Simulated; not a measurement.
# GdAl: what a guessed cell relaxes into

The task: take a trial cell of GdAl to zero force and stress.

Method: DFT PBE, scalar-relativistic, plane waves, PAW.

2 further runs of the same task are left out: 1 for a known fault of the program, 1 that didn't finish.

### 1 The system as given

The structure is hexagonal, space group P6_3/mmc (No. 194). Conventional cell: a = 4.093 Å, b = 4.093 Å, c = 6.908 Å, α = 90.00°, β = 90.00°, γ = 120.00°. Around Gd (site symmetry -6m2) lie 3 Al at 2.36 Å. Around Al (site symmetry -6m2) lie 3 Gd at 2.36 Å.

As a file:

```
CELL_PARAMETERS angstrom
4.09344 0.00000 0.00000
-2.04672 3.54502 0.00000
0.00000 0.00000 6.90802
ATOMIC_POSITIONS crystal
Gd 0.00000 0.00000 0.25000
Gd 0.00000 0.00000 0.75000
Al 0.33333 0.66667 0.75000
Al 0.66667 0.33333 0.25000
```

A structure generator made this guess: random cell by space group and Wyckoff sites (P6_3/mmc, No. 194). Lengths come from tabulated atomic sizes and are only a guess.

### 2 A first look at the guess

Contents of input.yaml:

```yaml
crystal:
  lattice:
    - [4.0934353, 0.0, 0.0]
    - [-2.04671765, 3.54501896, 0.0]
    - [0.0, 0.0, 6.90802015]
  atoms:
    - { symbol: Gd, position: [0.0, 0.0, 0.25], spin: 7.0 }
    - { symbol: Gd, position: [0.0, 0.0, 0.75], spin: 7.0 }
    - { symbol: Al, position: [0.33333333, 0.66666667, 0.75] }
    - { symbol: Al, position: [0.66666667, 0.33333333, 0.25] }
basis:
  ecutwfc: 420
kpoints:
  mp_grid: { grid: [6, 6, 4] }
hamiltonian:
  xc: pbe
scf:
  occupations: { method: gaussian, width: 0.1 }
  lower_state_search: "off"
output:
  forces: true
  stress: true
  eigenvalues: true
  populations: true
magnetization:
  spin_polarized: true
```

Launch:

```
$ dft run input.yaml --threads 1 --pin off --max-ram 2560MiB --backend cpu --events-out ev --progress --plain --runs-dir out
```

Log (excerpt; [...] marks lines left out):

```text
Warning: RAYON_NUM_THREADS=1 ignored (pool sized by the plan → 1); use --threads N
Gd: projections on atomic orbitals take those of the free atom [Kr 4d10] 4f7 5s2 5p6 5d1 6s2, of charge +0.00 (hamiltonian.pseudopotentials.projection_atoms); the dataset's partial waves leave at most 2.5e-4 of an orbital's norm unspanned inside its sphere
[...]
Pseudopotentials: kind: paw
Pseudopotential: Gd, paw, valence charge 18, recommended cutoff 420 eV (normal), Gd.paw
Pseudopotential: Al, paw, valence charge 3, recommended cutoff 420 eV (normal), Al.paw
Functional definition: PBE
[...]
Crystal: 4 atoms, lattice volume = 100.244 Å³
Basis set: ecut = 420 eV, 1955 PW (Γ), exchange–correlation on 60×60×96 points (8 copies of the dense FFT grid, shifted against one another)
Bands: 34, of which v1, the nominal top of the filled ones, is band 21 counted from 1 (20 counted from 0)
Symmetry: 24 space group operations
Space group: P63/mmc (ITA 194), of the structure as read, at distance tolerance 4.6e-5 Å
Magnetic group: BNS 194.263 (UNI 1493), of the structure as read, at distance tolerance 4.6e-5 Å
k-points: 21 of 144
[...]
Starting moments: Σ|m| = 14 μB on 2 of 4 sites
[...]
SCF iter   1: F=—  HF=-19725.964055 eV  |F-HF|=—  |Δ(HF+E_count)|=         —  Δρ=2.38e-1 (↑1.75e-1 ↓2.38e-1)  dr2=4.59e0  dr2_m=3.89e1  M=15.695 μB ∫|m|=15.697 μB  β_m=1.00  ethr=3.10e-3  ⟨swp⟩=6.5  Hψ=6117  notcnv=0
[...]
SCF iter  16: F=-19730.033025 eV  HF=-19730.033025 eV  |F-HF|=2.26e-8  |Δ(HF+E_count)|=   7.40e-7  Δρ=4.80e-6 (↑3.05e-6 ↓4.80e-6)  dr2=8.31e-8  dr2_m=3.88e-9  M=15.141 μB ∫|m|=15.197 μB  ethr=2.38e-10  ⟨swp⟩=9.1  Hψ=7100  notcnv=0
[...]
SCF converged after 16 iterations
Magnetization: 15.1410 μB (28.5705 up, 13.4295 down)
Absolute magnetization: 15.1980 μB (∫|ρ↑−ρ↓|, with the PAW one-centre terms)
Spin contamination: 0.0590 ħ² per cell (⟨S²⟩ above its minimum at these occupations)
Per-site moments (μB) at R_I (Å): [(6.898093789978766, 0.9748802138003464), (6.898093789978766, 0.9748802138003465), (0.03312727037150048, 0.9748802138003465), (0.03312727037149962, 0.9748802138003464)]
Free energy (F): -19730.033025 eV
[...]
E sigma→0 (E₀):  -19730.021466 eV
Entropy (-TS):   -0.023118 eV (-5.780 meV/atom)
Fermi energy:    9.855919 eV
[...]
--- Forces (eV/Å), atoms counted from 1 ---
  atom   1  Gd     0.00000000     0.00000000    -0.00000000
  atom   2  Gd     0.00000000    -0.00000000     0.00000000
  atom   3  Al    -0.00000000    -0.00000000    -0.00000000
  atom   4  Al    -0.00000000     0.00000000     0.00000000
[...]
--- Stress (GPa, compression-positive) ---
       44.852108      -0.000000      -0.000000
        0.000000      44.852108      -0.000000
       -0.000000      -0.000000      -5.250885
  P = ⅓ Tr σ = 28.1511 GPa (281.511 kbar)
--- Band table (eV; the first three rows and the last of 42) ---
[...]
--- Löwdin populations: 4 sites ---
  site symbol       q [e]    m [muB]
     0     Gd     18.2287     7.5728
     1     Gd     18.2287     7.5728
     2     Al      2.7280    -0.0043
     3     Al      2.7280    -0.0043
  spilling = 0.002060 (of n_electrons = 42.000000)
```

Wall time 14 s (1 thread of Arm Neoverse V1, shared host); peak memory 0.41 GiB.

Per atom:

```tsv
atom	moment in the atom's sphere (μB)	Löwdin electrons
Gd1	6.90	18.23
Gd2	6.90	18.23
Al3	0.03	2.73
Al4	0.03	2.73
```

The probe gives pressure 28.2 GPa, largest force 0.00 eV/Å, gap on this mesh none (metal). A guess like this is first relaxed loosely on the coarse mesh.

### 3 Rough relaxation on the coarse mesh

input.yaml, as its differences from that of step 2:

```diff
@@ -26 +26,6 @@
   spin_polarized: true
+relax:
+  adjacent_minimum: "off"
+  f_tol: 0.04
+  max_steps: 70
+  cell: { stress_tol: 0.4 }
```

Launch:

```
$ dft run input.yaml --threads 1 --pin off --max-ram 2560MiB --backend cpu --events-out ev --progress --plain --runs-dir out
```

Log:

```text
Warning: RAYON_NUM_THREADS=1 ignored (pool sized by the plan → 1); use --threads N
Gd: projections on atomic orbitals take those of the free atom [Kr 4d10] 4f7 5s2 5p6 5d1 6s2, of charge +0.00 (hamiltonian.pseudopotentials.projection_atoms); the dataset's partial waves leave at most 2.5e-4 of an orbital's norm unspanned inside its sphere
Engine: dft, aarch64-unknown-linux-gnu
Pseudopotentials: kind: paw
Pseudopotential: Gd, paw, valence charge 18, recommended cutoff 420 eV (normal), Gd.paw
Pseudopotential: Al, paw, valence charge 3, recommended cutoff 420 eV (normal), Al.paw
Functional definition: PBE
  parameter kappa = 0.804
  parameter beta = 0.06672455060314922
  exchange = pbe_x(kappa = kappa, mu = beta*pi^2/3)
  correlation = pbe_c(beta = beta)
Crystal: 4 atoms, lattice volume = 100.244 Å³
Basis set: ecut = 420 eV, 1955 PW (Γ), exchange–correlation on 60×60×96 points (8 copies of the dense FFT grid, shifted against one another)
Bands: 34, of which v1, the nominal top of the filled ones, is band 21 counted from 1 (20 counted from 0)
Symmetry: 24 space group operations
Space group: P63/mmc (ITA 194), of the structure as read, at distance tolerance 4.6e-5 Å
Magnetic group: BNS 194.263 (UNI 1493), of the structure as read, at distance tolerance 4.6e-5 Å
k-points: 21 of 144
Non-local potential: Gd, projectors of the file, l = 0: 3, l = 1: 2, l = 2: 2, l = 3: 3
Non-local potential: Al, projectors of the file, l = 0: 2, l = 1: 2, l = 2: 1
PAW form: soft (Blöchl's): semilocal exchange-correlation on the pseudo side does not see the compensation charge
PAW one-centre angular grid: Gd, 590 points (default); XC on 64 Gauss nodes
PAW one-centre angular grid: Al, 110 points (default); XC on 64 Gauss nodes
Initial density: superposition of atomic densities (chi_scale 0.1, normalization cell)
Starting moments: Σ|m| = 14 μB on 2 of 4 sites
Initial wavefunctions: pseudopotential atomic-orbital guess
Functional: x = pbe(κ = 0.804, μ = 0.2195149727645171), c = pbe(β = 0.06672455060314922)
SCF iter   1: F=—  HF=-19725.964055 eV  |F-HF|=—  |Δ(HF+E_count)|=         —  Δρ=2.38e-1 (↑1.75e-1 ↓2.38e-1)  dr2=4.59e0  dr2_m=3.89e1  M=15.695 μB ∫|m|=15.697 μB  β_m=1.00  ethr=3.10e-3  ⟨swp⟩=6.5  Hψ=6117  notcnv=0
preconditioner: auto → Kerker (q_TF=auto, 2.360 Å⁻¹)  [metal: Δε(μ)=0.011 eV  Ē_g=6.928 eV  σ=0.100 eV  W_gap=0.06  n_scr=22 (ndim 8)  ℏωp=21.0 eV  f_vac=0.000  D(μ)=5.01/eV (n_scr^D=36)]
spin=Collinear: Kerker preconditioning applied to the charge; magnetization (m = ρ↑ − ρ↓) channel mixes plain (no charge-response kernel on spin).
SCF iter   2: F=—  HF=-19718.388711 eV  |F-HF|=—  |Δ(HF+E_count)|=    7.58e0  Δρ=4.04e-2 (↑1.63e-2 ↓4.04e-2)  dr2=2.78e0  dr2_m=3.60e-1  M=13.797 μB ∫|m|=13.838 μB  β_m=0.30  ethr=3.10e-3  ⟨swp⟩=2.7  Hψ=3463  notcnv=0  defer=81
SCF iter   3: F=—  HF=-19724.836958 eV  |F-HF|=—  |Δ(HF+E_count)|=    6.45e0  Δρ=4.21e-2 (↑1.02e-2 ↓4.21e-2)  dr2=1.91e0  dr2_m=3.72e-1  M=15.110 μB ∫|m|=15.135 μB  β_m=1.00  ethr=3.10e-3  ⟨swp⟩=3.1  Hψ=3199  notcnv=0  defer=94
SCF iter   4: F=—  HF=-19726.564990 eV  |F-HF|=—  |Δ(HF+E_count)|=    1.73e0  Δρ=1.08e-2 (↑8.27e-3 ↓1.08e-2)  dr2=2.78e-1  dr2_m=4.39e-3  M=15.158 μB ∫|m|=15.200 μB  β_m=1.00  ethr=3.10e-3  ⟨swp⟩=3.2  Hψ=2995  notcnv=0  defer=76
SCF iter   5: F=—  HF=-19728.290311 eV  |F-HF|=—  |Δ(HF+E_count)|=    1.73e0  Δρ=5.16e-3 (↑5.16e-3 ↓3.74e-3)  dr2=5.67e-2  dr2_m=1.20e-3  M=15.112 μB ∫|m|=15.164 μB  β_m=0.30  ethr=6.63e-4  ⟨swp⟩=2.0  Hψ=2642  notcnv=0  defer=76
SCF iter   6: F=—  HF=-19729.213362 eV  |F-HF|=—  |Δ(HF+E_count)|=   9.23e-1  Δρ=1.03e-2 (↑2.78e-3 ↓1.03e-2)  dr2=1.12e-1  dr2_m=1.74e-2  M=14.875 μB ∫|m|=14.934 μB  β_m=0.30  ethr=1.35e-4  ⟨swp⟩=2.0  Hψ=2711  notcnv=0  defer=77
SCF iter   7: F=—  HF=-19729.627888 eV  |F-HF|=—  |Δ(HF+E_count)|=   4.15e-1  Δρ=3.23e-3 (↑3.13e-3 ↓3.23e-3)  dr2=1.33e-3  dr2_m=8.94e-3  M=15.056 μB ∫|m|=15.112 μB  β_m=1.00  ethr=1.35e-4  ⟨swp⟩=2.4  Hψ=2656  notcnv=0  defer=77
SCF iter   8: F=—  HF=-19729.812719 eV  |F-HF|=—  |Δ(HF+E_count)|=   1.85e-1  Δρ=2.79e-3 (↑9.02e-4 ↓2.79e-3)  dr2=1.12e-2  dr2_m=1.17e-3  M=15.122 μB ∫|m|=15.178 μB  β_m=1.00  ethr=3.16e-6  ⟨swp⟩=2.0  Hψ=2642  notcnv=0  defer=77
SCF iter   9: F=—  HF=-19729.913894 eV  |F-HF|=—  |Δ(HF+E_count)|=   1.01e-1  Δρ=1.12e-3 (↑1.12e-3 ↓9.43e-4)  dr2=3.40e-3  dr2_m=2.47e-5  M=15.127 μB ∫|m|=15.184 μB  β_m=1.00  ethr=3.16e-6  ⟨swp⟩=2.0  Hψ=2277  notcnv=0  defer=73
SCF iter  10: F=—  HF=-19729.972971 eV  |F-HF|=—  |Δ(HF+E_count)|=   5.91e-2  Δρ=4.13e-4 (↑4.13e-4 ↓1.68e-4)  dr2=1.81e-4  dr2_m=3.49e-5  M=15.119 μB ∫|m|=15.176 μB  β_m=0.30  ethr=3.16e-6  ⟨swp⟩=2.0  Hψ=2246  notcnv=0  defer=72
Mixer restart at iter 10: flushing history
spin-set hold released at iteration 10 (site moments contracting): the magnetisation degrees of freedom join the quasi-Newton model from the next iteration; the mixer history was flushed
SCF iter  11: F=—  HF=-19730.002708 eV  |F-HF|=—  |Δ(HF+E_count)|=   2.97e-2  Δρ=4.16e-4 (↑3.52e-4 ↓4.16e-4)  dr2=4.57e-4  dr2_m=1.11e-5  M=15.128 μB ∫|m|=15.184 μB  β_m=0.65  ethr=4.30e-7  ⟨swp⟩=2.0  Hψ=2329  notcnv=0  defer=72
SCF iter  12: F=—  HF=-19730.033405 eV  |F-HF|=—  |Δ(HF+E_count)|=   3.07e-2  Δρ=5.98e-4 (↑2.53e-4 ↓5.98e-4)  dr2=5.73e-4  dr2_m=3.22e-5  M=15.130 μB ∫|m|=15.187 μB  β_m=0.56  ethr=4.30e-7  ⟨swp⟩=3.3  Hψ=3036  notcnv=0  defer=72
SCF iter  13: F=—  HF=-19730.033135 eV  |F-HF|=—  |Δ(HF+E_count)|=   2.71e-4  Δρ=5.13e-4 (↑2.10e-4 ↓5.13e-4)  dr2=4.52e-4  dr2_m=3.11e-5  M=15.147 μB ∫|m|=15.203 μB  β_m=0.52  ethr=4.30e-7  ⟨swp⟩=2.0  Hψ=2707  notcnv=0  defer=72
SCF iter  14: F=—  HF=-19730.033063 eV  |F-HF|=—  |Δ(HF+E_count)|=   7.17e-5  Δρ=2.07e-4 (↑1.02e-4 ↓2.07e-4)  dr2=8.86e-5  dr2_m=4.49e-6  M=15.144 μB ∫|m|=15.200 μB  β_m=0.68  ethr=4.30e-7  ⟨swp⟩=1.9  Hψ=2028  notcnv=0  defer=72
SCF iter  15: F=—  HF=-19730.033025 eV  |F-HF|=—  |Δ(HF+E_count)|=   3.85e-5  Δρ=2.04e-5 (↑2.04e-5 ↓1.92e-5)  dr2=1.42e-6  dr2_m=1.62e-7  M=15.141 μB ∫|m|=15.197 μB  β_m=0.84  ethr=2.11e-7  ⟨swp⟩=2.0  Hψ=2238  notcnv=0  defer=72
iter 16 did not close the SCF: its close was put off until two iterations running show no level that it waits for move by more than its bar (scf_convergence_deferred on its scf_iter line)
SCF iter  16: F=-19730.033025 eV  HF=-19730.033025 eV  |F-HF|=2.26e-8  |Δ(HF+E_count)|=   7.39e-7  Δρ=4.80e-6 (↑3.05e-6 ↓4.80e-6)  dr2=8.31e-8  dr2_m=3.88e-9  M=15.141 μB ∫|m|=15.197 μB  β_m=0.92  ethr=2.38e-10  ⟨swp⟩=9.1  Hψ=7108  notcnv=0
iter 17 did not close the SCF: its close was put off until two iterations running show no level that it waits for move by more than its bar (scf_convergence_deferred on its scf_iter line)
SCF iter  17: F=-19730.033025 eV  HF=-19730.033025 eV  |F-HF|=1.02e-8  |Δ(HF+E_count)|=   2.30e-9  Δρ=3.09e-6 (↑1.13e-6 ↓3.09e-6)  dr2=2.00e-8  dr2_m=1.26e-9  M=15.141 μB ∫|m|=15.197 μB  β_m=0.96  ethr=1.98e-10  ⟨swp⟩=2.5  Hψ=4425  notcnv=0
SCF iter  18: F=-19730.033025 eV  HF=-19730.033025 eV  |F-HF|=2.44e-10  |Δ(HF+E_count)|=   1.99e-9  Δρ=2.78e-7 (↑2.00e-7 ↓2.78e-7)  dr2=3.20e-10  dr2_m=4.03e-12  M=15.141 μB ∫|m|=15.197 μB  ethr=4.77e-11  ⟨swp⟩=1.5  Hψ=3838  notcnv=0
SCF 1 converged in 18 iterations: F = -19730.033025 eV  dr2 = 3.20e-10
relax step   1: F+E_penalty+E_count = -19730.03302531 eV  Δ(F+E_penalty+E_count) = +0.000e0 eV  max|allowed force component| = 1.874e-16 eV/Å  Δτ_max = 0.0000 Å  P = +28.151 GPa  Ω = 100.244 Å³  (18 SCF iters, dr2 threshold 1.00e-7 eV, accepted)
[... from here on, the SCF cycles and remarks between the steps are left out ...]
relax step   2: F+E_penalty+E_count = -19732.35537538 eV  Δ(F+E_penalty+E_count) = -2.322e0 eV  max|allowed force component| = 3.562e-16 eV/Å  Δτ_max = 0.0000 Å  P = +18.345 GPa  Ω = 109.349 Å³  energy of the carried Pulay correction = -2.552e-3 eV  (10 SCF iters, dr2 threshold 4.00e-7 eV, accepted)
relax step   3: F+E_penalty+E_count = -19733.96713693 eV  Δ(F+E_penalty+E_count) = -1.612e0 eV  max|allowed force component| = 1.041e-16 eV/Å  Δτ_max = 0.0000 Å  P = +11.028 GPa  Ω = 118.233 Å³  energy of the carried Pulay correction = -4.876e-3 eV  (11 SCF iters, dr2 threshold 4.00e-7 eV, accepted)
relax step   4: F+E_penalty+E_count = -19734.97903950 eV  Δ(F+E_penalty+E_count) = -1.012e0 eV  max|allowed force component| = 1.457e-16 eV/Å  Δτ_max = 0.0000 Å  P = +5.402 GPa  Ω = 125.722 Å³  energy of the carried Pulay correction = -6.761e-3 eV  (9 SCF iters, dr2 threshold 4.00e-7 eV, accepted)
relax step   5: F+E_penalty+E_count = -19735.51006727 eV  Δ(F+E_penalty+E_count) = -5.310e-1 eV  max|allowed force component| = 1.295e-16 eV/Å  Δτ_max = 0.0000 Å  P = +1.389 GPa  Ω = 128.174 Å³  energy of the carried Pulay correction = -7.529e-3 eV  (10 SCF iters, dr2 threshold 4.00e-7 eV, accepted)
relax step   6: F+E_penalty+E_count = -19735.64743808 eV  Δ(F+E_penalty+E_count) = -1.374e-1 eV  max|allowed force component| = 1.446e-16 eV/Å  Δτ_max = 0.0000 Å  P = +0.433 GPa  Ω = 125.060 Å³  energy of the carried Pulay correction = -7.018e-3 eV  (11 SCF iters, dr2 threshold 4.00e-7 eV, accepted)
relax step   7: F+E_penalty+E_count = -19735.65311810 eV  Δ(F+E_penalty+E_count) = -5.680e-3 eV  max|allowed force component| = 7.112e-17 eV/Å  Δτ_max = 0.0000 Å  P = -0.215 GPa  Ω = 125.634 Å³  energy of the carried Pulay correction = -7.180e-3 eV  (7 SCF iters, dr2 threshold 4.00e-7 eV, accepted)
relax step   8: F+E_penalty+E_count = -19735.91509822 eV  Δ(F+E_penalty+E_count) = -2.620e-1 eV  max|allowed force component| = 7.459e-17 eV/Å  Δτ_max = 0.0000 Å  P = +2.529 GPa  Ω = 125.634 Å³  stress off target by 3.73e0 GPa  SCF on the basis re-selected at this cell (its energy is not comparable with the rows above)  (8 SCF iters)
relax step   9: F+E_penalty+E_count = -19735.99337835 eV  Δ(F+E_penalty+E_count) = -7.828e-2 eV  max|allowed force component| = 1.541e-16 eV/Å  Δτ_max = 0.0000 Å  P = +1.025 GPa  Ω = 130.883 Å³  energy of the carried Pulay correction = -1.320e-3 eV  (9 SCF iters, dr2 threshold 4.00e-7 eV, accepted)
relax step  10: F+E_penalty+E_count = -19736.01125205 eV  Δ(F+E_penalty+E_count) = -1.787e-2 eV  max|allowed force component| = 8.095e-17 eV/Å  Δτ_max = 0.0000 Å  P = -0.107 GPa  Ω = 135.743 Å³  energy of the carried Pulay correction = -3.088e-3 eV  (8 SCF iters, dr2 threshold 4.00e-7 eV, accepted)
relax step  11: F+E_penalty+E_count = -19736.01432849 eV  Δ(F+E_penalty+E_count) = -3.076e-3 eV  max|allowed force component| = 5.558e-17 eV/Å  Δτ_max = 0.0000 Å  P = -0.112 GPa  Ω = 135.743 Å³  stress off target by 1.38e-1 GPa  SCF on the basis re-selected at this cell (its energy is not comparable with the rows above)  (6 SCF iters)
basis re-selected at this cell: Δ(F+E_penalty+E_count) = -3.076e-3 eV, ΔP = -0.004 GPa vs the last step (what re-selecting the basis moved, of the pressure what is left beyond the Pulay correction that the steps carried, after the strain that the cell walked since its last selection, with what the two solves' SCF thresholds leave and, on support functions, any second-order correction that the steps lacked; it is no measure of the basis error at this ecutwfc). This SCF's stress stands 1.38e-1 GPa from its target on what of the cell is left free (relax.cell.stress_tol is 4.00e-1 GPa) and its largest allowed force component is 5.56e-17 eV/Å (relax.f_tol is 4.00e-2 eV/Å): within both
SCF converged after 6 iterations
Magnetization: 15.9622 μB (28.9811 up, 13.0189 down)
Absolute magnetization: 16.0853 μB (∫|ρ↑−ρ↓|, with the PAW one-centre terms)
Spin contamination: 0.0700 ħ² per cell (⟨S²⟩ above its minimum at these occupations)
Per-site moments (μB) at R_I (Å): [(7.3529473502865486, 1.2169724934838795), (7.3529473502865486, 1.2169724934838795), (0.06742228604927548, 1.227475811711697), (0.06742228604927542, 1.2274758117116968)]
Free energy (F): -19736.014328 eV
Harris-Foulkes:  -19736.014328 eV  (|F-HF|=2.36e-10)
Internal energy: -19735.985979 eV  (E = F + TS)
E sigma→0 (E₀):  -19736.000154 eV
Entropy (-TS):   -0.028350 eV (-7.087 meV/atom)
Fermi energy:    6.695707 eV
--- Per-component energies (eV) ---
  E_band       = -241.966327
  E_kinetic    = 846.081455
  E_local      = -5936.056694  (includes V_loc(G=0)·N_el)
  E_nonlocal   = 602.013952
  E_hartree    = 2509.152583
  E_xc         = -540.980205
  E_vxc        = -557.146282  (∫ρ·V_xc dr)
  E_paw        = -13833.608320  (= ΣΔE_a)
  E_vpaw       = -215.162558  (= ΣTr[D̂ρ^β])
  E_aug_tail   = -0.000004  (compensation charges beyond the density's cutoff)
  E_ewald      = -3382.588747
  E_smearing   = -0.028350  (= −TS)
  E_closure    = -0.000000  (closes the sum)
  Σ components = -19736.014328   (vs F -19736.014328, Δ=0.00e0)
--- Forces (eV/Å), atoms counted from 1 ---
  atom   1  Gd    -0.00000000    -0.00000000    -0.00000000
  atom   2  Gd     0.00000000     0.00000000     0.00000000
  atom   3  Al     0.00000000     0.00000000     0.00000000
  atom   4  Al    -0.00000000    -0.00000000    -0.00000000
  max |Σ_I F_I| component: 1.73e-18 eV/Å
--- Stress (GPa, compression-positive) ---
       -0.098477      -0.000000       0.000000
        0.000000      -0.098477      -0.000000
        0.000000      -0.000000      -0.137768
  P = ⅓ Tr σ = -0.1116 GPa (-1.116 kbar)
--- Band table (eV; the first three rows and the last of 42) ---
  k-point 0 ↑: bands = ["-38.6534", "-38.4334", "-17.1938", "-16.0888", "-16.0888", "-15.8286", "-15.8286", "-15.2037", "0.5750", "1.7693", "1.8194", "1.8194", "1.9355", "1.9385", "1.9385", "2.0289", "2.0289", "2.0293", "2.0402", "2.0484", "2.0484", "2.0550", "2.0778", "3.2623", "4.9754", "5.4378", "5.4378", "6.1200", "6.1699", "6.1699", "7.1177", "7.1177", "9.4669", "10.5069"]
[... 3 lines left out ...]
--- Relaxed structure (9 steps of the walk, 9 accepted, 2 SCFs on fresh bases) ---
  F+E_penalty+E_count = -19736.01432849 eV   max|allowed force component| = 5.558e-17 eV/Å   (the final SCF, on the basis selected at the relaxed cell)
  cell:  # Å, volume = 135.7428 Å³
    - [5.15406174774911, -9.051219866055499e-34, -9.051219866055499e-34]
    - [-2.577030873874555, 4.463548406224353, 5.505433225433055e-34]
    - [2.100271687584299e-33, 1.9093378978039077e-34, 5.900472695679416]
  atoms:
    - { symbol: Gd, position: [3.1967071032377525e-33, 1.0141184774535317e-33, 0.24999999999999997] }
    - { symbol: Gd, position: [-1.7527379396028893e-33, -1.2314295797650028e-33, 0.75] }
    - { symbol: Al, position: [0.3333333333333333, 0.6666666666666666, 0.75] }
    - { symbol: Al, position: [0.6666666666666665, 0.3333333333333333, 0.24999999999999997] }
--- Löwdin populations: 4 sites ---
  site symbol       q [e]    m [muB]
     0     Gd     17.7967     7.8945
     1     Gd     17.7967     7.8945
     2     Al      3.1728     0.0801
     3     Al      3.1728     0.0801
  spilling = 0.001454 (of n_electrons = 42.000000)
```

Wall time 2.3 min (1 thread of Arm Neoverse V1, shared host); peak memory 0.48 GiB.

Relaxation path:

| step | energy from step 1 (eV/cell) | largest force component (eV/Å) | pressure (GPa) | volume (Å³) |
| --- | --- | --- | --- | --- |
| 1 | 0.0000 | 0.0000 | 28.15 | 100.24 |
| 2 | -2.3223 | 0.0000 | 18.34 | 109.35 |
| 3 | -3.9341 | 0.0000 | 11.03 | 118.23 |
| 4 | -4.9460 | 0.0000 | 5.40 | 125.72 |
| 5 | -5.4770 | 0.0000 | 1.39 | 128.17 |
| 6 | -5.6144 | 0.0000 | 0.43 | 125.06 |
| 7 | -5.6201 | 0.0000 | -0.22 | 125.63 |
| 8 | -5.8821 | 0.0000 | 2.53 | 125.63 |
| 9 | -5.9604 | 0.0000 | 1.02 | 130.88 |
| 10 | -5.9782 | 0.0000 | -0.11 | 135.74 |
| 11 | -5.9813 | 0.0000 | -0.11 | 135.74 |

Step 1 is the start. Steps 8, 11 each repeat the geometry before them on a plane-wave basis chosen anew, so the energy can jump there without any move.

|  | before | after | change |
| --- | --- | --- | --- |
| a (Å) | 4.093 | 5.154 | +25.9 % |
| b (Å) | 4.093 | 5.154 | +25.9 % |
| c (Å) | 6.908 | 5.900 | -14.6 % |
| volume (Å³/atom) | 25.06 | 33.94 | +35.4 % |
| shortest distance (Å) | 2.363 | 2.950 | +24.8 % |
| space group (0.01 Å) | P6_3/mmc | P6_3/mmc | same |

Forces and stress were held to the start's 24 operations: a distortion of lower symmetry was not tested.

By site:

```tsv
atom	moment in the atom's sphere (μB)	Löwdin electrons
Gd1	7.35	17.80
Gd2	7.35	17.80
Al3	0.07	3.17
Al4	0.07	3.17
```

(Part 1 of 2 ends here.)
